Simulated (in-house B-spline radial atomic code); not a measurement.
**I⁴²⁺: excited configurations**

How much energy does it take to promote electrons of I⁴²⁺ to other shells? Each configuration is solved by itself and compared with the reference.

Method: Dirac-Hartree-Fock, average of configuration, Fermi nucleus, basis-set limit. Code: in-house B-spline radial atomic code version 1.

## Step 1: Starting point

| Property | Result |
| --- | --- |
| element | iodine (Z = 53) |
| charge | +42 |
| electrons | 11 |
| configuration | [Ne] 3s1 |
| Hamiltonian | Dirac-Coulomb |
| nucleus | Fermi, rms radius 4.750 fm |

Outer shells as boxes (Hund's rule):

[Ne] 3s1
```
[Ne] core
3s [↑ ]
```

The boxes draw the filling by Hund's rule, which heavy ions in jj coupling don't follow; these runs average over all states of the configuration.

Settings of the run:

```ini
Z = 53
electrons = 11.0
configuration = [Ne] 3s1
hamiltonian = dirac
method = hf
spin_polarised = False
nucleus = fermi
rms_radius = 4.75
mass_number = 127
atomic_mass = 126.904472592
speed_of_light = 137.035999084
```

The reference is known from an earlier run: -5463.734688 hartree in all. Up to eight levels, counted from the top:

| orbital | occupation | energy (eV) | <r> (bohr) |
| --- | --- | --- | --- |
| 1s1/2 | 2 | -36142.5 | 0.02719 |
| 2s1/2 | 2 | -7852.58 | 0.1144 |
| 2p1/2 | 2 | -7548.36 | 0.09651 |
| 2p3/2 | 4 | -7236.55 | 0.1018 |
| 3s1/2 | 1 | -3187.74 | 0.2758 |

## Step 2: Configuration [He] 2p6 3s1 5d1 5g1

Changes to the settings of step 1:

```diff
@@ -2,3 +2,3 @@
 electrons = 11.0
-configuration = [Ne] 3s1
+configuration = [He] 2p6 3s1 5d1 5g1
 hamiltonian = dirac
```

From the run's result record (rounded, not every field):

```text
{
  "status": "converged",
  "scf [iteration, energy, orbital gradient]": [
    [1, -4932.00653476, 6.7],
    [2, -4956.15652681, 0.255],
    [3, -4956.17823945, 0.123],
    [4, -4956.18330827, 0.0598],
    [5, -4956.18485049, 0.00186],
    [6, -4956.18485226, 6.07e-06],
    [7, -4956.18485226, 9.04e-08]
  ],
  "energy [hartree]": {"total": -4956.18485226, "kinetic": 5289.68677859, "nuclear": -10627.6011973, "coulomb": 454.817185532, "exact_exchange": -73.0876190355},
  "breit [hartree]": {"gaunt": 4.315336, "retardation": -0.3925492, "frequency_dependence": -0.05396593},
  "qed [hartree]": {"self_energy": 3.603647, "uehling": -0.4981701, "wichmann_kroll": 0.01142113},
  "recoil [hartree]": 0.0159653,
  "total_with_corrections [hartree]": -4949.1831679,
  "orbitals [hartree, bohr; first row names the columns]": [
    ["name", "occ", "eps", "<r>"],
    ["1s1/2", 2.0, -1344.9878, 0.027181],
    ["2p1/2", 2.0, -288.99784, 0.095203],
    ["2p3/2", 4.0, -277.17697, 0.10043],
    ["3s1/2", 1.0, -121.87491, 0.27004],
    ["5d3/2", 0.4, -38.430218, 0.76983],
    ["5d5/2", 0.6, -38.270654, 0.77348],
    ["5g7/2", 0.44444, -37.588823, 0.62596],
    ["5g9/2", 0.55556, -37.549067, 0.62707]
  ],
  "sum_r [bohr^k]": {"-1": 200.5244, "1": 2.315125, "2": 1.261201},
  "energy_minus_base [hartree]": 507.549836,
  "energy_minus_base_with_corrections [hartree]": 506.630798
}
```

Wall time 0.5 s (1 thread, shared host).

energy_minus_base is the energy less that of the reference run.

## Step 3: Configuration [He] 2p6 3s1 3d1 4p1

Changes to the settings of step 2:

```diff
@@ -2,3 +2,3 @@
 electrons = 11.0
-configuration = [He] 2p6 3s1 5d1 5g1
+configuration = [He] 2p6 3s1 3d1 4p1
 hamiltonian = dirac
```

Results of the run:

```text
{
  "status": "converged",
  "scf [iteration, energy, orbital gradient]": [
    [1, -5028.76858237, 6.77],
    [2, -5052.59360798, 0.296],
    [3, -5052.63937477, 0.14],
    [4, -5052.64970628, 0.0665],
    [5, -5052.65270635, 0.00335],
    [6, -5052.65271409, 6.99e-06],
    [7, -5052.65271409, 9.78e-08]
  ],
  "energy [hartree]": {"total": -5052.65271409, "kinetic": 5388.60846963, "nuclear": -10857.8525548, "coulomb": 490.736520866, "exact_exchange": -74.1451497422},
  "breit [hartree]": {"gaunt": 4.389823, "retardation": -0.4085179, "frequency_dependence": -0.05475442},
  "qed [hartree]": {"self_energy": 3.604567, "uehling": -0.4980517, "wichmann_kroll": 0.01141877},
  "recoil [hartree]": 0.01595385,
  "total_with_corrections [hartree]": -5045.59227484,
  "orbitals [hartree, bohr; first row names the columns]": [
    ["name", "occ", "eps", "<r>"],
    ["1s1/2", 2.0, -1340.6955, 0.027183],
    ["2p1/2", 2.0, -285.14053, 0.095384],
    ["2p3/2", 4.0, -273.35919, 0.10064],
    ["3s1/2", 1.0, -119.57193, 0.272],
    ["3d3/2", 0.4, -109.7982, 0.22634],
    ["3d5/2", 0.6, -109.05541, 0.22871],
    ["4p1/2", 0.33333, -62.838956, 0.49073],
    ["4p3/2", 0.66667, -61.622612, 0.50101]
  ],
  "sum_r [bohr^k]": {"-1": 204.8688, "1": 1.645021, "2": 0.4980453},
  "energy_minus_base [hartree]": 411.081974,
  "energy_minus_base_with_corrections [hartree]": 410.221691
}
```

Wall time 0.32 s (1 thread, shared host).

## Step 4: Energies above the reference

| net move | configuration | energy above the reference (eV) | with Breit, QED, recoil (eV) | largest <r> (bohr) |
| --- | --- | --- | --- | --- |
| 2×2s → 3d, 4p | [He] 2p6 3s1 3d1 4p1 | 11186.1 | 11162.7 | 0.501 |
| 2×2s → 5d, 5g | [He] 2p6 3s1 5d1 5g1 | 13811.1 | 13786.1 | 0.773 |

What this shows: The lowest of them is 2×2s → 3d, 4p at 11186.1 eV and the highest 2×2s → 5d, 5g at 13811.1 eV. 2 of them lie more than 2 % above the ionisation threshold that Koopmans' theorem gives (3187.74 eV), where such states can decay by emitting an electron. These are averages over configurations, without correlation, not spectroscopic levels.
